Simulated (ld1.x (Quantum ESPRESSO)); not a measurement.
# Pseudopotential generation for ruthenium: PAW, PBE

Do these settings give a usable potential? It is generated, then checked for transferability, scattering, ghosts and hardness.

Program: ld1.x (Quantum ESPRESSO) 7.5. Reference atom: PBE, scalar-relativistic, spherical and spin-unpolarised. All values are calculated.

## (1) Starting point

Typed settings, in words:

```
element                 : ruthenium (Ru, Z = 44)
type                    : PAW
frozen core             : [Ar] 3d10
valence charge          : 16
reference configuration : 4s2 4p6 4d7 5s1 5p0
partial waves           : 4s (bound): rcut 1.50, rcutus 1.80 bohr; 5s (bound): rcut 1.50, rcutus 1.80 bohr; 4p (bound): rcut 1.50, rcutus 1.75 bohr; 5p (bound, empty): rcut 1.50, rcutus 1.75 bohr; 4d (bound): rcut 1.20, rcutus 1.40 bohr; 4d channel at 0.85 Ry: rcut 1.20, rcutus 1.40 bohr
local potential         : all-electron potential smoothed inside 1.60 bohr (lloc = -1)
core correction         : Bessel-smoothed model core, default radius (core density twice the valence density)
augmentation charge     : PSQ, inside the norm-conserving radii
```

The nodes and maxima of the atom's own shells, from an earlier all-electron run, set the scale for the radii.

All-electron outer shells of the reference configuration (PBE, scalar-relativistic, ld1.x):

```json
{"shell": "3p", "level (eV)": "-447.22", "outermost node (bohr)": "0.16", "outermost maximum (bohr)": "0.36"}
{"shell": "3d", "level (eV)": "-273.12", "outermost node (bohr)": "–", "outermost maximum (bohr)": "0.30"}
{"shell": "4s", "level (eV)": "-76.37", "outermost node (bohr)": "0.48", "outermost maximum (bohr)": "0.92"}
{"shell": "4p", "level (eV)": "-46.42", "outermost node (bohr)": "0.49", "outermost maximum (bohr)": "0.98"}
{"shell": "4d", "level (eV)": "-5.20", "outermost node (bohr)": "0.48", "outermost maximum (bohr)": "1.21"}
{"shell": "5s", "level (eV)": "-4.24", "outermost node (bohr)": "1.24", "outermost maximum (bohr)": "2.73"}
{"shell": "5p", "level (eV)": "-0.91", "outermost node (bohr)": "1.41", "outermost maximum (bohr)": "3.97"}
```

## (2) Generation

File Ru.in:

```
 &input
   title='Ru', zed=44., rel=1, dft='PBE', iswitch=3,
   config='[Kr] 4d7 5s1 5p0',
   nld=3, rlderiv=1.95, eminld=-8.0, emaxld=5.0, deld=0.04
 /
 &inputp
   pseudotype=3, lpaw=.true., tm=.true., lloc=-1, rcloc=1.60,
   nlcc=.true., new_core_ps=.true.,
   which_augfun='PSQ', rmatch_augfun_nc=.true.,
   file_pseudopw='Ru.UPF', file_wfcaegen='ae.wfc', file_wfcncgen='nc.wfc', file_beta='beta', file_chi='chi', file_wfcusgen='us.wfc'
 /
6
4S  1  0   2.00   0.00  1.50  1.80  0.0
5S  2  0   1.00   0.00  1.50  1.80  0.0
4P  2  1   6.00   0.00  1.50  1.75  0.0
5P  3  1   0.00   0.00  1.50  1.75  0.0
4D  3  2   7.00   0.00  1.20  1.40  0.0
4D  3  2   0.00   0.85  1.20  1.40  0.0
 &test
   configts(1)='4s2 4p6 4d7 5s1 5p0'
 /
```

Command:

```
ld1.x < Ru.in > Ru.out
```

The output, Ru.out (without the banner and most projector matrices):

```text
     Program LD1 v.7.5
     --------------------------- All-electron run ----------------------------

     Ru
     scalar relativistic calculation

     atomic number is 44.00
     dft =PBE   lsd =0 sic =0 latt =0  beta=0.20 tr2=1.0E-14
     Exchange-correlation= PBE
                           (   1   4   3   4   0   0   0)
     mesh =1233 r(mesh) = 101.06970 a.u. xmin = -7.00 dx = 0.01250
     1 Ry =  13.60569312 eV, c = 137.03599908

     n l     nl                  e(Ry)          e(Ha)          e(eV)
     1 0     1S 1( 2.00)     -1612.3846      -806.1923    -21937.6096
     2 0     2S 1( 2.00)      -231.8268      -115.9134     -3154.1644
     2 1     2P 1( 6.00)      -207.6229      -103.8115     -2824.8535
     3 0     3S 1( 2.00)       -40.8245       -20.4122      -555.4456
     3 1     3P 1( 6.00)       -32.8704       -16.4352      -447.2241
     4 0     4S 1( 2.00)        -5.6131        -2.8066       -76.3706
     4 1     4P 1( 6.00)        -3.4115        -1.7057       -46.4157
     3 2     3D 1(10.00)       -20.0737       -10.0369      -273.1169
     4 2     4D 1( 7.00)        -0.3823        -0.1912        -5.2021
     5 0     5S 1( 1.00)        -0.3116        -0.1558        -4.2393
     5 1     5P 1( 0.00)        -0.0671        -0.0335        -0.9124

     final scf error:  6.1E-15 reached in  31 iterations

     Etot =   -9061.510603 Ry,   -4530.755302 Ha, -123288.132501 eV

     Ekin =    9370.519994 Ry,    4685.259997 Ha,  127492.419439 eV
     Encl =  -21859.366718 Ry,  -10929.683359 Ha, -297411.835423 eV
     Eh   =    3694.086781 Ry,    1847.043390 Ha,   50260.611109 eV
     Exc  =    -266.750660 Ry,    -133.375330 Ha,   -3629.327625 eV

     normalization and overlap integrals

     s(1S/1S) =  1.000000  <r> =   0.0334  <r2> =    0.0015  r(max) =   0.0216
     s(2S/2S) =  1.000000  <r> =   0.1457  <r2> =    0.0250  r(max) =   0.1229
     s(2P/2P) =  1.000000  <r> =   0.1270  <r2> =    0.0197  r(max) =   0.0981
     s(3S/3S) =  1.000000  <r> =   0.4027  <r2> =    0.1856  r(max) =   0.3600
     s(3P/3P) =  1.000000  <r> =   0.4030  <r2> =    0.1888  r(max) =   0.3555
     s(4S/4S) =  1.000000  <r> =   1.0189  <r2> =    1.1771  r(max) =   0.9193
     s(4P/4P) =  1.000000  <r> =   1.1285  <r2> =    1.4617  r(max) =   0.9785
     s(3D/3D) =  1.000000  <r> =   0.3841  <r2> =    0.1767  r(max) =   0.3022
     s(4D/4D) =  1.000000  <r> =   1.7020  <r2> =    3.6414  r(max) =   1.2102
     s(5S/5S) =  1.000000  <r> =   3.3894  <r2> =   13.3290  r(max) =   2.7273
     s(5P/5P) =  1.000000  <r> =   5.3169  <r2> =   33.9885  r(max) =   3.9682

     ------------------------ End of All-electron run ------------------------

     --------------------- Generating PAW atomic setup --------------------

      Generating local potential from pseudized AE potential:
      Matching radius rcloc =   1.6000

      Local pseudo, rcloc= 1.593 Estimated cut-off energy=     9.97 Ry

      Computing core charge for nlcc:

       r > 0.66 : true rho core
      Core charge pseudized with two Bessel functions
      Integrated core pseudo-charge :  16.36
      Wfc-us  4S rcutus= 1.805  Estimated cut-off energy=    17.26 Ry
      Wfc-us  5S rcutus= 1.805  Estimated cut-off energy=    35.15 Ry
      Wfc-us  4P rcutus= 1.761  Estimated cut-off energy=    27.39 Ry
      Wfc-us  5P rcutus= 1.761  Estimated cut-off energy=    50.24 Ry
      Wfc-us  4D rcutus= 1.406  Estimated cut-off energy=    56.94 Ry
      Wfc-us  4D rcutus= 1.406  Estimated cut-off energy=    60.20 Ry

     Required augmentation: PSQ   radius:    1.800000

     Q pseudized with Bessel functions
     Expected ecutrho=     278.7646 due to l1=  2   l2=  2

     Estimated PAW energy = -430.996978 Ryd

     The PAW screened D coefficients
     5.62641     4.34636     0.00000     0.00000     0.00000     0.00000
     4.34636     2.25364     0.00000     0.00000     0.00000     0.00000
     0.00000     0.00000     0.01091     0.49555     0.00000     0.00000
     0.00000     0.00000     0.49555     0.10282     0.00000     0.00000
     0.00000     0.00000     0.00000     0.00000    -0.33731    -0.27734
     0.00000     0.00000     0.00000     0.00000    -0.27734    -0.22338

     The PAW descreened D coefficients (US)
     1.50210    -0.17339     0.00000     0.00000     0.00000     0.00000
    -0.17339    -1.26721     0.00000     0.00000     0.00000     0.00000
     0.00000     0.00000     1.80055    -0.33265     0.00000     0.00000
     0.00000     0.00000    -0.33265    -0.47260     0.00000     0.00000
     0.00000     0.00000     0.00000     0.00000    -0.16058    -0.10864
     0.00000     0.00000     0.00000     0.00000    -0.10864    -0.06427

     ------------------- End of pseudopotential generation -------------------

     [... the all-electron block is printed once more ...]


     Computing logarithmic derivative in   1.95831
     Computing logarithmic derivative in   1.95831
     Computing the partial wave expansion
     R is outside the sphere for l=    0 j= 0.00
     R is outside the sphere for l=    0 j= 0.00
     R is outside the sphere for l=    1 j= 0.00
     R is outside the sphere for l=    1 j= 0.00
     R is outside the sphere for l=    2 j= 0.00
     R is outside the sphere for l=    2 j= 0.00

     ---------------------- Testing the pseudopotential ----------------------

     Ru
     scalar relativistic calculation

     atomic number is 44.00   valence charge is 16.00
     dft = SLA  PW   PBX  PBC   lsd =0 sic =0 latt =0  beta=0.20 tr2=1.0E-14
     mesh =1233 r(mesh) = 101.06970 xmin = -7.00 dx = 0.01250

     n l     nl             e AE (Ry)        e PS (Ry)    De AE-PS (Ry)
     1 0     4S   1( 2.00)       -5.61314       -5.61312       -0.00002
     2 1     4P   1( 6.00)       -3.41149       -3.41148       -0.00002
     3 2     4D   1( 7.00)       -0.38235       -0.38234       -0.00001
     2 0     5S   1( 1.00)       -0.31159       -0.31158       -0.00000
     3 1     5P   1( 0.00)       -0.06706       -0.06706       -0.00000

     eps = 1.4E-16  iter =  6

     Etot =   -9061.510603 Ry,   -4530.755302 Ha, -123288.132501 eV
     Etotps =  -430.996984 Ry,    -215.498492 Ha,   -5864.012700 eV

     Ekin =     260.753130 Ry,     130.376565 Ha,    3547.727071 eV
     Encl =    -586.310279 Ry,    -293.155140 Ha,   -7977.157735 eV
     Ehrt =     161.310890 Ry,      80.655445 Ha,    2194.746473 eV
     Ecxc =    -266.750725 Ry,    -133.375363 Ha,   -3629.328510 eV
     (Ecc =     -69.056373 Ry,     -34.528187 Ha,    -939.559823 eV)

     ---------------------- End of pseudopotential test ----------------------
```

It took 1.8 s on 1 thread of Neoverse-V2, shared host. This counts the later configuration tests of the new file too.

All-electron and pseudo partial waves u(r) = r·R(r), from the program's wave files:

| r (bohr) | 5p AE | 5p PS | 4s AE | 4s PS |
| --- | --- | --- | --- | --- |
| 0.090 | -0.0593 | -0.0111 | 0.4026 | 0.2162 |
| 0.180 | 0.0345 | -0.0427 | -0.0848 | 0.4244 |
| 0.270 | 0.0951 | -0.0901 | -0.5933 | 0.6171 |
| 0.360 | 0.0790 | -0.1462 | -0.5417 | 0.7877 |
| 0.450 | 0.0203 | -0.2028 | -0.1558 | 0.9307 |
| 0.540 | -0.0469 | -0.2519 | 0.3019 | 1.0421 |
| 0.630 | -0.1033 | -0.2869 | 0.6885 | 1.1197 |
| 0.720 | -0.1412 | -0.3035 | 0.9555 | 1.1630 |
| 0.810 | -0.1598 | -0.3003 | 1.1041 | 1.1729 |
| 0.900 | -0.1611 | -0.2784 | 1.1550 | 1.1524 |
| 0.990 | -0.1484 | -0.2413 | 1.1350 | 1.1053 |
| 1.080 | -0.1255 | -0.1940 | 1.0686 | 1.0367 |
| 1.170 | -0.0957 | -0.1415 | 0.9758 | 0.9522 |
| 1.260 | -0.0614 | -0.0886 | 0.8711 | 0.8578 |
| 1.350 | -0.0249 | -0.0385 | 0.7644 | 0.7590 |
| 1.440 | 0.0124 | 0.0071 | 0.6619 | 0.6609 |
| 1.530 | 0.0494 | 0.0481 | 0.5673 | 0.5678 |
| 1.620 | 0.0854 | 0.0853 | 0.4821 | 0.4826 |
| 1.710 | 0.1200 | 0.1200 | 0.4070 | 0.4071 |
| 1.800 | 0.1527 | 0.1527 | 0.3416 | 0.3416 |
| 1.890 | 0.1834 | 0.1834 | 0.2855 | 0.2855 |
| 1.980 | 0.2121 | 0.2121 | 0.2377 | 0.2377 |
| 2.070 | 0.2387 | 0.2387 | 0.1973 | 0.1973 |
| 2.160 | 0.2633 | 0.2633 | 0.1633 | 0.1633 |
| 2.250 | 0.2859 | 0.2859 | 0.1349 | 0.1349 |
| 2.340 | 0.3066 | 0.3066 | 0.1112 | 0.1112 |

## (3) Testing the new file in other configurations

File Ru.test.in:

```
 &input
   title='Ru', zed=44., rel=1, dft='PBE', iswitch=2,
   config='[Kr] 4d7 5s1 5p0'
 /
 &test
   file_pseudo='Ru.UPF', nconf=8,
   configts(1)='4s2 4p6 4d7 5s1 5p0',
   configts(2)='4s2 4p6 4d7 5s0 5p0',
   configts(3)='4s2 4p6 4d6 5s0 5p0',
   configts(4)='4s2 4p6 4d5 5s0 5p0',
   configts(5)='4s1 4p6 4d7 5s1 5p0',
   configts(6)='4s2 4p6 4d7 5s0.5 5p0',
   configts(7)='4s2 4p6 4d4 5s0 5p0',
   configts(8)='4s2 4p6 4d6 5s1 5p1'
 /
```

Command:

```
ld1.x < Ru.test.in > Ru.test.out
```

Ru.test.out, the pseudopotential blocks:

```text
     ---------------------- Testing the pseudopotential ----------------------

     Ru
     scalar relativistic calculation

     atomic number is 44.00   valence charge is 16.00
     dft =SLA  PW   PBX  PBC   lsd =0 sic =0 latt =0  beta=0.20 tr2=1.0E-14
     mesh =1233 r(mesh) = 101.06970 xmin = -7.00 dx = 0.01250

     n l     nl             e AE (Ry)        e PS (Ry)    De AE-PS (Ry)
     1 0     4S   1( 2.00)       -5.61314       -5.61312       -0.00002
     2 1     4P   1( 6.00)       -3.41149       -3.41148       -0.00002
     3 2     4D   1( 7.00)       -0.38235       -0.38234       -0.00001
     2 0     5S   1( 1.00)       -0.31159       -0.31158       -0.00000
     3 1     5P   1( 0.00)       -0.06706       -0.06706       -0.00000

     eps = 1.4E-16  iter =  6

     Etot =   -9061.510603 Ry,   -4530.755302 Ha, -123288.132501 eV
     Etotps =  -430.996984 Ry,    -215.498492 Ha,   -5864.012700 eV

     Ekin =     260.753130 Ry,     130.376565 Ha,    3547.727071 eV
     Encl =    -586.310279 Ry,    -293.155140 Ha,   -7977.157735 eV
     Ehrt =     161.310890 Ry,      80.655445 Ha,    2194.746473 eV
     Ecxc =    -266.750725 Ry,    -133.375363 Ha,   -3629.328510 eV
     (Ecc =     -69.056373 Ry,     -34.528187 Ha,    -939.559823 eV)

     ---------------------- End of pseudopotential test ----------------------

     ---------------------- Testing the pseudopotential ----------------------

     Ru
     [...]
     n l     nl             e AE (Ry)        e PS (Ry)    De AE-PS (Ry)
     1 0     4S   1( 2.00)       -6.15718       -6.15738        0.00020
     2 1     4P   1( 6.00)       -3.95809       -3.95822        0.00013
     3 2     4D   1( 7.00)       -0.92189       -0.92194        0.00004
     2 0     5S   1( 0.00)       -0.77142       -0.77140       -0.00002
     3 1     5P   1( 0.00)       -0.44984       -0.44984       -0.00000

     eps = 1.3E-15  iter = 20

     Etot =   -9060.974636 Ry,   -4530.487318 Ha, -123280.840289 eV
     Etotps =  -430.460920 Ry,    -215.230460 Ha,   -5856.719177 eV
     dEtot_ae =       0.535968 Ry
     dEtot_ps =       0.536064 Ry,   Delta E=      -0.000096 Ry

     [...]
     ---------------------- End of pseudopotential test ----------------------

     ---------------------- Testing the pseudopotential ----------------------

     Ru
     [...]
     n l     nl             e AE (Ry)        e PS (Ry)    De AE-PS (Ry)
     1 0     4S   1( 2.00)       -7.09306       -7.09240       -0.00065
     2 1     4P   1( 6.00)       -4.88131       -4.88084       -0.00046
     3 2     4D   1( 6.00)       -1.77401       -1.77381       -0.00020
     2 0     5S   1( 0.00)       -1.40128       -1.40127       -0.00001
     3 1     5P   1( 0.00)       -0.98924       -0.98931        0.00007

     eps = 8.3E-15  iter = 14

     Etot =   -9059.637961 Ry,   -4529.818980 Ha, -123262.653900 eV
     Etotps =  -429.124245 Ry,    -214.562122 Ha,   -5838.532785 eV
     dEtot_ae =       1.872643 Ry
     dEtot_ps =       1.872739 Ry,   Delta E=      -0.000097 Ry

     [...]
     ---------------------- End of pseudopotential test ----------------------

     ---------------------- Testing the pseudopotential ----------------------

     Ru
     [...]
     n l     nl             e AE (Ry)        e PS (Ry)    De AE-PS (Ry)
     1 0     4S   1( 2.00)       -8.16389       -8.16125       -0.00264
     2 1     4P   1( 6.00)       -5.93311       -5.93119       -0.00191
     3 2     4D   1( 5.00)       -2.74533       -2.74419       -0.00114
     2 0     5S   1( 0.00)       -2.11289       -2.11263       -0.00027
     3 1     5P   1( 0.00)       -1.61922       -1.61942        0.00020

     eps = 1.0E-16  iter = 10

     Etot =   -9057.387242 Ry,   -4528.693621 Ha, -123232.031306 eV
     Etotps =  -426.873965 Ry,    -213.436983 Ha,   -5807.916170 eV
     dEtot_ae =       4.123362 Ry
     dEtot_ps =       4.123019 Ry,   Delta E=       0.000343 Ry

     [...]
     ---------------------- End of pseudopotential test ----------------------

     ---------------------- Testing the pseudopotential ----------------------

     Ru
     [...]
     n l     nl             e AE (Ry)        e PS (Ry)    De AE-PS (Ry)
     1 0     4S   1( 1.00)       -6.58167       -6.57887       -0.00280
     2 1     4P   1( 6.00)       -4.35220       -4.35029       -0.00191
     3 2     4D   1( 7.00)       -1.21249       -1.21163       -0.00086
     2 0     5S   1( 1.00)       -0.87666       -0.87681        0.00015
     3 1     5P   1( 0.00)       -0.51895       -0.51909        0.00013

     eps = 2.0E-15  iter = 13

     Etot =   -9055.433017 Ry,   -4527.716508 Ha, -123205.442725 eV
     Etotps =  -424.918702 Ry,    -212.459351 Ha,   -5781.313459 eV
     dEtot_ae =       6.077586 Ry
     dEtot_ps =       6.078282 Ry,   Delta E=      -0.000696 Ry

     [...]
     ---------------------- End of pseudopotential test ----------------------

     ---------------------- Testing the pseudopotential ----------------------

     Ru
     [...]
     n l     nl             e AE (Ry)        e PS (Ry)    De AE-PS (Ry)
     1 0     4S   1( 2.00)       -5.87273       -5.87282        0.00009
     2 1     4P   1( 6.00)       -3.67244       -3.67250        0.00005
     3 2     4D   1( 7.00)       -0.64088       -0.64090        0.00001
     2 0     5S   1( 0.50)       -0.53337       -0.53336       -0.00001
     3 1     5P   1( 0.00)       -0.24815       -0.24814       -0.00000

     eps = 2.6E-15  iter = 15

     Etot =   -9061.300168 Ry,   -4530.650084 Ha, -123285.269375 eV
     Etotps =  -430.786507 Ry,    -215.393253 Ha,   -5861.149011 eV
     dEtot_ae =       0.210436 Ry
     dEtot_ps =       0.210477 Ry,   Delta E=      -0.000041 Ry

     [...]
     ---------------------- End of pseudopotential test ----------------------

     ---------------------- Testing the pseudopotential ----------------------

     Ru
     [...]
     n l     nl             e AE (Ry)        e PS (Ry)    De AE-PS (Ry)
     1 0     4S   1( 2.00)       -9.34080       -9.33472       -0.00607  !
     2 1     4P   1( 6.00)       -7.08572       -7.08130       -0.00442
     3 2     4D   1( 4.00)       -3.81315       -3.80997       -0.00318
     2 0     5S   1( 0.00)       -2.89250       -2.89140       -0.00110
     3 1     5P   1( 0.00)       -2.32348       -2.32382        0.00034

     eps = 6.4E-15  iter = 12

     Etot =   -9054.115645 Ry,   -4527.057823 Ha, -123187.518967 eV
     Etotps =  -423.604124 Ry,    -211.802062 Ha,   -5763.427710 eV
     dEtot_ae =       7.394958 Ry
     dEtot_ps =       7.392860 Ry,   Delta E=       0.002098 Ry

     [...]
     ---------------------- End of pseudopotential test ----------------------

     ---------------------- Testing the pseudopotential ----------------------

     Ru
     [...]
     n l     nl             e AE (Ry)        e PS (Ry)    De AE-PS (Ry)
     1 0     4S   1( 2.00)       -5.97341       -5.97261       -0.00081
     2 1     4P   1( 6.00)       -3.76083       -3.76026       -0.00057
     3 2     4D   1( 6.00)       -0.67286       -0.67265       -0.00022
     2 0     5S   1( 1.00)       -0.45387       -0.45387       -0.00000
     3 1     5P   1( 1.00)       -0.15422       -0.15423        0.00001

     eps = 3.8E-15  iter = 12

     Etot =   -9061.095102 Ry,   -4530.547551 Ha, -123282.479317 eV
     Etotps =  -430.581650 Ry,    -215.290825 Ha,   -5858.361791 eV
     dEtot_ae =       0.415501 Ry
     dEtot_ps =       0.415334 Ry,   Delta E=       0.000167 Ry

     [...]
     ---------------------- End of pseudopotential test ----------------------
```

Energies count from the reference configuration 4s2 4p6 4d7 5s1 5p0; the error is all-electron less pseudo.

```csv
valence configuration,charge,ΔE all-electron (eV),error AE − PS (meV)
4s2 4p6 4d7 5s0 5p0,+1,7.292,-1.3
4s2 4p6 4d6 5s0 5p0,+2,25.479,-1.3
4s2 4p6 4d5 5s0 5p0,+3,56.101,+4.7
4s1 4p6 4d7 5s1 5p0,+1,82.690,-9.5
4s2 4p6 4d7 5s0.5 5p0,+0.5,2.863,-0.6
4s2 4p6 4d4 5s0 5p0,+4,100.614,+29
4s2 4p6 4d6 5s1 5p1,0,5.653,+2.3
```

## (4) Does it scatter like the atom?

Taken from the files of the generation run. The phase is arctan(r·u′/u) with u = r·R, unwrapped, with energies in Ry. A pole is an energy at which the radial function vanishes at the test radius. The pseudo phase is shifted by a multiple of π to meet the all-electron one at the reference energy. Levels narrower than the energy grid can be missing from the poles. Left out: p, where the overlap operator is not positive , so their phases aren't trusted. The last column is the largest difference on the grid between −1 and +1 Ry.

| channel | radius (bohr) | reference (Ry) | poles AE | poles PS | window around the reference with phases within 0.05 rad (Ry) | largest difference near zero (rad) |
| --- | --- | --- | --- | --- | --- | --- |
| s | 1.96 | -0.31 | -5.33 | -5.33 | the whole range | 0.001 |
| d | 1.96 | -0.38 | 0.96 | 0.96 | the whole range | 0.000 |

Phases (rad) along the scan:

| E (Ry) | s AE | s PS | d AE | d PS |
| --- | --- | --- | --- | --- |
| -8.00 | 1.338 | 1.338 | 1.385 | 1.385 |
| -7.52 | 1.317 | 1.317 | 1.379 | 1.379 |
| -7.04 | 1.283 | 1.283 | 1.372 | 1.372 |
| -6.56 | 1.213 | 1.213 | 1.364 | 1.364 |
| -6.08 | 0.913 | 0.913 | 1.355 | 1.355 |
| -5.60 | -1.348 | -1.348 | 1.344 | 1.344 |
| -5.12 | -1.640 | -1.640 | 1.332 | 1.332 |
| -4.64 | -1.714 | -1.714 | 1.317 | 1.317 |
| -4.16 | -1.754 | -1.754 | 1.300 | 1.299 |
| -3.68 | -1.785 | -1.784 | 1.277 | 1.277 |
| -3.20 | -1.813 | -1.812 | 1.247 | 1.247 |
| -2.72 | -1.841 | -1.841 | 1.205 | 1.205 |
| -2.24 | -1.874 | -1.874 | 1.142 | 1.141 |
| -1.76 | -1.913 | -1.912 | 1.031 | 1.031 |
| -1.28 | -1.961 | -1.961 | 0.790 | 0.790 |
| -0.80 | -2.026 | -2.026 | 0.094 | 0.094 |
| -0.32 | -2.117 | -2.117 | -0.934 | -0.934 |
| 0.16 | -2.256 | -2.256 | -1.341 | -1.341 |
| 0.64 | -2.484 | -2.484 | -1.505 | -1.505 |
| 1.12 | -2.865 | -2.862 | -1.596 | -1.596 |
| 1.60 | -3.388 | -3.383 | -1.659 | -1.659 |
| 2.08 | -3.845 | -3.839 | -1.711 | -1.711 |
| 2.56 | -4.132 | -4.127 | -1.759 | -1.760 |
| 3.04 | -4.304 | -4.298 | -1.810 | -1.811 |
| 3.52 | -4.412 | -4.407 | -1.870 | -1.871 |
| 4.00 | -4.487 | -4.482 | -1.948 | -1.948 |
| 4.48 | -4.541 | -4.536 | -2.058 | -2.060 |
| 4.96 | -4.582 | -4.577 | -2.236 | -2.238 |

## (5) Plane-wave convergence, by spherical Bessel functions

A separate test, outside the generator: the pseudo-atom's Hamiltonian at the reference potential is diagonalised in spherical Bessel functions j_l(qr) that vanish at 20 bohr, with q² up to the cutoff.

No cutoffs are read. The overlap operator is not positive in p (lowest eigenvalue -0.240), so the test is not defined there. The ghost test is not conclusive.

## (6) Outcome

| quantity | value |
| --- | --- |
| cutoffs | not determined |
| bound ghosts | not determined |
| largest test error (AE − PS) | +29 meV, for 4s2 4p6 4d4 5s0 5p0 |
| largest phase difference near zero energy, channels read | 0.001 rad |
| lowest eigenvalue of the overlap (Bessel basis) | -0.240 (p) |
| density cutoff estimated by the generator | 279 Ry |

What this shows: The overlap operator is not positive definite in p, so a plane-wave run would break down once the basis is large enough. By total energies transferability is fair: the largest error is 29 meV on 100.6 eV, for 4s2 4p6 4d4 5s0 5p0. That test lies far up in energy; among those under 40 eV, nearer to bonding, the largest error is 2.3 meV. No cutoffs are read. Ghosts could not be judged. Near zero energy the phases of the channels with partial waves that could be evaluated agree within 0.001 rad. These are tests on the free atom; a crystal test is still owed.
